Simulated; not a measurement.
# A Si vacancy in beta-Si3N4, 41 atoms, charge −4, part 3 of 4

PAW. The steps go on from the part before.

## 4. The band

File in.yaml:

```yaml
crystal:
  lattice:
    - [7.624715, 0.000000, 0.000000]
    - [-3.812357, 6.603197, 0.000000]
    - [0.000000, 0.000000, 8.731299]
  atoms:
    - { symbol: Si, position: [0.173346, 0.764561, 0.084365] }
    - { symbol: Si, position: [0.179658, 0.768484, 0.416007] }
    - { symbol: Si, position: [0.173464, 0.764582, 0.747674] }
    - { symbol: Si, position: [0.231960, 0.402026, 0.088894] }
    - { symbol: Si, position: [0.231998, 0.402009, 0.743169] }
    - { symbol: Si, position: [0.589998, 0.823948, 0.083101] }
    - { symbol: Si, position: [0.583902, 0.820985, 0.415923] }
    - { symbol: Si, position: [0.590051, 0.823945, 0.748816] }
    - { symbol: Si, position: [0.831397, 0.232010, 0.256704] }
    - { symbol: Si, position: [0.831373, 0.231988, 0.575219] }
    - { symbol: Si, position: [0.826766, 0.233757, 0.915941] }
    - { symbol: Si, position: [0.760829, 0.587211, 0.250039] }
    - { symbol: Si, position: [0.760930, 0.587220, 0.581824] }
    - { symbol: Si, position: [0.766159, 0.592013, 0.915909] }
    - { symbol: Si, position: [0.402975, 0.180984, 0.249132] }
    - { symbol: Si, position: [0.403039, 0.181046, 0.582961] }
    - { symbol: Si, position: [0.399350, 0.173591, 0.916022] }
    - { symbol: N, position: [0.331077, 0.664340, 0.077381] }
    - { symbol: N, position: [0.338503, 0.685900, 0.415601] }
    - { symbol: N, position: [0.331188, 0.664326, 0.754566] }
    - { symbol: N, position: [0.667694, 0.330290, 0.245535] }
    - { symbol: N, position: [0.667741, 0.330327, 0.586450] }
    - { symbol: N, position: [0.662992, 0.331928, 0.916065] }
    - { symbol: N, position: [0.332888, 0.024792, 0.080967] }
    - { symbol: N, position: [0.322009, 0.036529, 0.416096] }
    - { symbol: N, position: [0.332946, 0.024763, 0.751132] }
    - { symbol: N, position: [0.968415, 0.301753, 0.082165] }
    - { symbol: N, position: [0.960614, 0.291919, 0.415992] }
    - { symbol: N, position: [0.968364, 0.301899, 0.749747] }
    - { symbol: N, position: [0.702563, 0.673097, 0.080492] }
    - { symbol: N, position: [0.705602, 0.674999, 0.415998] }
    - { symbol: N, position: [0.702640, 0.673134, 0.751378] }
    - { symbol: N, position: [0.673646, 0.967447, 0.245312] }
    - { symbol: N, position: [0.673444, 0.967402, 0.586546] }
    - { symbol: N, position: [0.669944, 0.969365, 0.915928] }
    - { symbol: N, position: [0.025582, 0.701960, 0.248008] }
    - { symbol: N, position: [0.025728, 0.702016, 0.583921] }
    - { symbol: N, position: [0.027420, 0.697599, 0.915955] }
    - { symbol: N, position: [0.323537, 0.342134, 0.233602] }
    - { symbol: N, position: [0.323617, 0.342131, 0.598500] }
    - { symbol: N, position: [0.289273, 0.324297, 0.916029] }
  symmetry: { detect: false }
kpoints:
  mp_grid: { grid: [1, 1, 1], shift: [0.25, 0.25, 0.25] }
hamiltonian:
  xc: pbesol
total_charge: -4
scf:
  occupations: { method: fermi_dirac, width: 0.01 }
neb:
  images: 5
  f_tol: 0.06
  max_iterations: 90
  relax_end_points: true
  final_atoms:
    - { symbol: Si, position: [0.173346, 0.764561, 0.084365] }
    - { symbol: Si, position: [0.179658, 0.768484, 0.416007] }
    - { symbol: Si, position: [0.173464, 0.764582, 0.747674] }
    - { symbol: Si, position: [0.231960, 0.402026, 0.088894] }
    - { symbol: Si, position: [0.231998, 0.402009, 0.743169] }
    - { symbol: Si, position: [0.589998, 0.823948, 0.083101] }
    - { symbol: Si, position: [0.232430, 0.406380, 0.416670] }
    - { symbol: Si, position: [0.590051, 0.823945, 0.748816] }
    - { symbol: Si, position: [0.831397, 0.232010, 0.256704] }
    - { symbol: Si, position: [0.831373, 0.231988, 0.575219] }
    - { symbol: Si, position: [0.826766, 0.233757, 0.915941] }
    - { symbol: Si, position: [0.760829, 0.587211, 0.250039] }
    - { symbol: Si, position: [0.760930, 0.587220, 0.581824] }
    - { symbol: Si, position: [0.766159, 0.592013, 0.915909] }
    - { symbol: Si, position: [0.402975, 0.180984, 0.249132] }
    - { symbol: Si, position: [0.403039, 0.181046, 0.582961] }
    - { symbol: Si, position: [0.399350, 0.173591, 0.916022] }
    - { symbol: N, position: [0.331077, 0.664340, 0.077381] }
    - { symbol: N, position: [0.338503, 0.685900, 0.415601] }
    - { symbol: N, position: [0.331188, 0.664326, 0.754566] }
    - { symbol: N, position: [0.667694, 0.330290, 0.245535] }
    - { symbol: N, position: [0.667741, 0.330327, 0.586450] }
    - { symbol: N, position: [0.662992, 0.331928, 0.916065] }
    - { symbol: N, position: [0.332888, 0.024792, 0.080967] }
    - { symbol: N, position: [0.322009, 0.036529, 0.416096] }
    - { symbol: N, position: [0.332946, 0.024763, 0.751132] }
    - { symbol: N, position: [0.968415, 0.301753, 0.082165] }
    - { symbol: N, position: [0.960614, 0.291919, 0.415992] }
    - { symbol: N, position: [0.968364, 0.301899, 0.749747] }
    - { symbol: N, position: [0.702563, 0.673097, 0.080492] }
    - { symbol: N, position: [0.705602, 0.674999, 0.415998] }
    - { symbol: N, position: [0.702640, 0.673134, 0.751378] }
    - { symbol: N, position: [0.673646, 0.967447, 0.245312] }
    - { symbol: N, position: [0.673444, 0.967402, 0.586546] }
    - { symbol: N, position: [0.669944, 0.969365, 0.915928] }
    - { symbol: N, position: [0.025582, 0.701960, 0.248008] }
    - { symbol: N, position: [0.025728, 0.702016, 0.583921] }
    - { symbol: N, position: [0.027420, 0.697599, 0.915955] }
    - { symbol: N, position: [0.323537, 0.342134, 0.233602] }
    - { symbol: N, position: [0.323617, 0.342131, 0.598500] }
    - { symbol: N, position: [0.289273, 0.324297, 0.916029] }
```

On the command line:

```
dft run in.yaml --threads 4 --pin off --max-ram 42750MiB --runs-dir r --events-out ev --progress --plain --backend cuda --devices 0, --max-vram 37GiB
```

Standard output:

```text
Pseudopotentials: kind: paw
Functional definition: PBEsol
  exchange = pbesol_x
  correlation = pbesol_c
parallel-image band execution: 3 concurrent image workers
NEB image 0
Crystal: 41 atoms, lattice volume = 439.599 Å³
Basis set: ecut = 420 eV, 8663 PW (Γ), exchange–correlation on 108×108×120 points (8 copies of the dense FFT grid, shifted against one another)
Bands: 137, of which v1, the nominal top of the filled ones, is band 96 counted from 1 (95 counted from 0)
Symmetry: 1 space group operations
k-points: 1
Non-local potential: Si, projectors of the file, l = 0: 2, l = 1: 2, l = 2: 2
Non-local potential: N, projectors of the file, l = 0: 2, l = 1: 2, l = 2: 1
PAW form: soft (Blöchl's): semilocal exchange-correlation on the pseudo side does not see the compensation charge
PAW frozen core: Si, regenerated for the run's functional, and the local potential with it (the file was generated under x = pbe(κ = 0.804, μ = 0.2195149727645171), c = pbe(β = 0.06672455060314922))
PAW frozen core: N, regenerated for the run's functional, and the local potential with it (the file was generated under x = pbe(κ = 0.804, μ = 0.2195149727645171), c = pbe(β = 0.06672455060314922))
PAW one-centre angular grid: Si, 110 points (default); XC on 64 Gauss nodes
PAW one-centre angular grid: N, 110 points (default); XC on 64 Gauss nodes
Initial density: superposition of atomic densities (neutral atoms scaled as one to the charged cell's electrons: chi_scale 0, normalization atom), corrected by the library's trained network
Initial wavefunctions: pseudopotential atomic-orbital guess
Functional: x = pbesol(κ = 0.804, μ = 0.12345679012345678), c = pbesol(β = 0.046)
SCF iter   1: F=—  HF=-19659.219266 eV  |F-HF|=—  |Δ(HF+E_count)|=         —  Δρ=3.58e-2  dr2=7.74e0  ethr=1.77e-3  ⟨swp⟩=6.0  Hψ=641  notcnv=0  defer=21
preconditioner: auto → Resta (q_TF=auto, 2.376 Å⁻¹)  ε∞=4.2  [insulator: Δε(μ)=4.751 eV  Ē_g=13.823 eV  σ=0.010 eV  W_gap=1.00  n_scr=96 (ndim 8)  ℏωp=24.5 eV  f_vac=0.037  D(μ)=0.00/eV (n_scr^D=0)  ε∞_Penn≈4.2]
SCF iter   2: F=—  HF=-19657.115961 eV  |F-HF|=—  |Δ(HF+E_count)|=    2.10e0  Δρ=9.66e-3  dr2=6.80e-1  ethr=1.77e-3  ⟨swp⟩=2.0  Hψ=236  notcnv=0  defer=35
[... 7 lines of SCF cycles left out ...]
SCF iter  10: F=—  HF=-19656.881495 eV  |F-HF|=—  |Δ(HF+E_count)|=   7.86e-7  Δρ=8.70e-6  dr2=3.31e-7  ethr=4.01e-10  ⟨swp⟩=2.0  Hψ=195  notcnv=0  defer=34
SCF iter  11: F=-19656.881495 eV  HF=-19656.881495 eV  |F-HF|=6.27e-9  |Δ(HF+E_count)|=   4.28e-8  Δρ=1.63e-6  dr2=1.50e-8  ethr=5.21e-11  ⟨swp⟩=3.0  Hψ=498  notcnv=0
SCF 1 converged in 11 iterations: F = -19656.881495 eV  dr2 = 1.50e-8
NSCF: frozen V_eff on 1 k-points
NEB image 6
[... 8 lines left out ...]
NSCF: frozen V_eff on 1 k-points
NEB end point (image 0): max|allowed force component| = 2.011e-2 eV/Å (the criterion of neb.relax_end_points is 1.200e-2)
NEB end point (image 6): max|allowed force component| = 5.811e0 eV/Å (the criterion of neb.relax_end_points is 1.200e-2)
NEB image 0, for its relaxation
[... 2 lines left out ...]
[... from here the SCF cycle lines were not kept, up to the last twenty ...]
[... 1 line left out ...]
NEB image 0, for its relaxation
NEB image 0
NSCF: frozen V_eff on 1 k-points
NEB end point (image 0): relaxed in 7 SCF iterations, 0.000132 eV lower, largest move of an atom 0.001 Å; not tested for a saddle point
NEB image 6, for its relaxation
[... 1 line left out ...]
NEB image 6, for its relaxation
[... 1 line left out ...]
NEB image 6, for its relaxation
[... 1 line left out ...]
NEB image 6, for its relaxation
[... 1 line left out ...]
NEB image 6, for its relaxation
[... 1 line left out ...]
NEB image 6, for its relaxation
[... 1 line left out ...]
NEB image 6, for its relaxation
[... 1 line left out ...]
NEB image 6
[... 1 line left out ...]
NSCF: frozen V_eff on 1 k-points
NEB end point (image 6): relaxed in 51 SCF iterations, 4.941000 eV lower, largest move of an atom 0.236 Å; not tested for a saddle point
NEB image 1
[... 1 line left out ...]
NEB image 2
[... 1 line left out ...]
NEB image 3
[... 2 lines left out ...]
NEB image 4
[... 1 line left out ...]
NEB image 5
[... from here on, the SCF cycles and remarks between the steps are left out, and one step in 2 is shown ...]
NEB iter   1: max|band force component| = 1.915e2 eV/Å  barrier→ = 45.2351 eV  barrier← = 45.3074 eV  Δτ_max = 0.1985 Å  (88 SCF iters)
NEB iter   2: max|band force component| = 6.118e1 eV/Å  barrier→ = 12.2097 eV  barrier← = 12.2820 eV  Δτ_max = 0.1289 Å  (48 SCF iters)
NEB iter   4: max|band force component| = 1.376e1 eV/Å  barrier→ = 3.3110 eV  barrier← = 3.3833 eV  Δτ_max = 0.0518 Å  (43 SCF iters)
NEB iter   6: max|band force component| = 2.486e0 eV/Å  barrier→ = 3.0487 eV  barrier← = 3.1210 eV  Δτ_max = 0.0282 Å  (35 SCF iters)
NEB iter   8: max|band force component| = 2.920e0 eV/Å  barrier→ = 2.8585 eV  barrier← = 2.9308 eV  Δτ_max = 0.0630 Å  (40 SCF iters)
NEB iter  10: max|band force component| = 2.045e0 eV/Å  barrier→ = 2.9650 eV  barrier← = 3.0374 eV  CI = image 2  Δτ_max = 0.1228 Å  (34 SCF iters)
NEB iter  12: max|band force component| = 3.044e-1 eV/Å  barrier→ = 3.1450 eV  barrier← = 3.2173 eV  CI = image 2  Δτ_max = 0.0243 Å  (34 SCF iters)
NEB iter  14: max|band force component| = 7.073e-2 eV/Å  barrier→ = 3.1421 eV  barrier← = 3.2144 eV  CI = image 2  Δτ_max = 0.0095 Å  (26 SCF iters)
NEB iter  16: max|band force component| = 1.228e-1 eV/Å  barrier→ = 3.1401 eV  barrier← = 3.2124 eV  CI = image 2  Δτ_max = 0.0095 Å  (25 SCF iters)
NEB iter  18: max|band force component| = 2.290e-1 eV/Å  barrier→ = 3.1339 eV  barrier← = 3.2063 eV  CI = image 2  Δτ_max = 0.0380 Å  (24 SCF iters)
NEB iter  20: max|band force component| = 6.188e-1 eV/Å  barrier→ = 3.0749 eV  barrier← = 3.1472 eV  CI = image 2  Δτ_max = 0.1514 Å  (31 SCF iters)
NEB iter  22: max|band force component| = 1.012e0 eV/Å  barrier→ = 2.8349 eV  barrier← = 2.9073 eV  CI = image 2  Δτ_max = 0.0506 Å  (37 SCF iters)
NEB iter  24: max|band force component| = 5.960e-1 eV/Å  barrier→ = 2.7635 eV  barrier← = 2.8358 eV  CI = image 2  Δτ_max = 0.0325 Å  (32 SCF iters)
NEB iter  26: max|band force component| = 3.170e-1 eV/Å  barrier→ = 2.7210 eV  barrier← = 2.7933 eV  CI = image 2  Δτ_max = 0.0275 Å  (31 SCF iters)
NEB iter  28: max|band force component| = 4.135e-2 eV/Å  barrier→ = 2.7170 eV  barrier← = 2.7893 eV  CI = image 2  Δτ_max = 0.0000 Å  (356 SCF iters)
SCF converged after 5 iterations
Free energy (F): -19654.164626 eV
Harris-Foulkes:  -19654.164626 eV  (|F-HF|=3.01e-8)
Internal energy: -19654.164626 eV  (E = F + TS)
E sigma→0 (E₀):  -19654.164626 eV
Fermi energy:    9.830386 eV
--- Per-component energies (eV) ---
  E_band       = 110.470581
  E_kinetic    = 4053.259088
  E_local      = -6652.495515  (includes V_loc(G=0)·N_el)
  E_nonlocal   = 1531.067686
  E_hartree    = 2214.262430
  E_xc         = -2438.038358
  E_vxc        = -2725.151516  (∫ρ·V_xc dr)
  E_paw        = -11441.648877  (= ΣΔE_a)
  E_vpaw       = -524.732635  (= ΣTr[D̂ρ^β])
  E_aug_tail   = 0.002439  (compensation charges beyond the density's cutoff)
  E_ewald      = -6921.784421
  E_core_change = 1.210903  (= ΣΔE_core)
  E_smearing   = -0.000000  (= −TS)
  E_closure    = 0.000000  (closes the sum)
  E_deformation_potential = -62.858841  (in the stress; not in F)
  Σ components = -19654.164626   (vs F -19654.164626, Δ=0.00e0)
--- Forces (eV/Å), atoms counted from 1 ---
  atom   1  Si    -0.00082616    -0.00377218     0.00372185
  atom   2  Si     0.01687832    -0.01242950    -0.01003647
[... 1 atom left out ...]
  atom   4  Si    -0.00063721    -0.00523473    -0.00215207
  atom   5  Si    -0.00535802     0.00655419     0.00283572
  atom   6  Si    -0.01753308     0.00414892    -0.01262296
  atom   7  Si    -0.00853049     0.00800903    -0.01493688
[... 1 atom left out ...]
  atom   9  Si    -0.01259004     0.00401347    -0.00378742
[... 9 atoms left out ...]
  atom  19  N     -0.02098838     0.01270250     0.01739540
[... 1 atom left out ...]
  atom  21  N      0.01175257    -0.01328532    -0.00417601
[... 6 atoms left out ...]
  atom  28  N     -0.00093765     0.00174296    -0.01211632
[... 4 atoms left out ...]
  atom  33  N      0.02938224     0.00900226     0.02195205
  atom  34  N      0.00152775    -0.01028892     0.01182718
[... 4 atoms left out ...]
  atom  39  N      0.00316613     0.00871874     0.00456272
  atom  40  N      0.00885519    -0.00162306    -0.00293730
[... 1 atom left out ...]
  max |Σ_I F_I| component: 1.49e-4 eV/Å
--- Band table (eV) ---
[... 1 line left out ...]
--- NEB band (7 images, 28 band iterations, 1303 SCF iterations, 58 more in tests of the images' electronic states and relaxations of end points) ---
  forward barrier  = 2.717000 eV
  backward barrier = 2.789344 eV
  lagrangian_above_aufbau_ev (what the smearing adds, to first order; not taken off the barriers): saddle image -0.000000 eV, end points -0.000000 and -0.000000 eV
  climbing image's point = a first-order saddle point (lowest curvatures found: -1.75 and 1.11 eV/Å²)
  energies are F+E_penalty+E_count in eV, relative to image 0
  image     s (Å)  Δ vs image 0  max|band force component| (eV/Å)
      0    0.0000      0.000000                                 —
      1    0.8194      1.353743                          1.673e-2
  *   2    1.6387      2.717000                          2.901e-2
      3    2.3010      1.782978                          2.753e-2
      4    2.9632      0.525857                          4.135e-2
      5    3.6255      0.559734                          1.076e-2
      6    4.2878     -0.072344                                 —
  saddle-point geometry (image 2):
  cell:  # Å, volume = 439.5990 Å³
    - [7.624715, 0.0, 0.0]
    - [-3.812357, 6.603197, 0.0]
    - [0.0, 0.0, 8.731299]
  atoms:
    - { symbol: Si, position: [0.17391207831065977, 0.7689079558277824, 0.08426952191267001] }
    - { symbol: Si, position: [0.17367293482296645, 0.7815177287025681, 0.41182183231598174] }
[... 1 atom left out ...]
    - { symbol: Si, position: [0.2368963231244739, 0.40953570577735016, 0.08729552813009869] }
    - { symbol: Si, position: [0.22709179281112898, 0.4080850717762762, 0.7439057592946037] }
[... 1 atom left out ...]
    - { symbol: Si, position: [0.4778882023296387, 0.649693314679284, 0.47690488212790555] }
[... 1 atom left out ...]
    - { symbol: Si, position: [0.8272542876233757, 0.21670891509835738, 0.2558318200751355] }
[... 9 atoms left out ...]
    - { symbol: N, position: [0.3049534686379872, 0.6710324189528223, 0.393678050652472] }
[... 8 atoms left out ...]
    - { symbol: N, position: [0.9568223278278698, 0.2714126508047537, 0.4176168977933547] }
[... 10 atoms left out ...]
    - { symbol: N, position: [0.34072460865900295, 0.35518278626490185, 0.22993430649823368] }
    - { symbol: N, position: [0.35952046674863447, 0.39750179259010215, 0.5881652906696335] }
[... 1 atom left out; the next input holds them all, rounded ...]
```

Run time: 73 s. Hardware: 1 × NVIDIA H100 80GB HBM3 with 4 threads of AMD EPYC 7R13, shared host; peak host memory 1.6 GiB.

The converged band, image by image:

```
image  path (Å)  energy (eV)  Si7: x      y  z (Å)
    0      0.00        0.000   1.323  5.421  3.632
    1      0.82        1.354   1.239  4.976  3.823
    2      1.64        2.717   1.167  4.290  4.164
    3      2.30        1.783   1.141  3.773  3.847
    4      2.96        0.526   1.039  3.362  3.639
    5      3.63        0.560   0.540  2.998  3.633
    6      4.29       -0.072   0.198  2.714  3.633
```

At the highest image the nearest atoms to Si7 are N19 at 1.58 Å, N31 at 1.72 Å, N40 at 1.93 Å, N34 at 2.13 Å, Si8 at 2.70 Å.

The barrier read from these images is 2.72 eV, at the single k point (¼, ¼, ¼) in a cell of 41 atoms.

(Continued in part 4 of 4.)
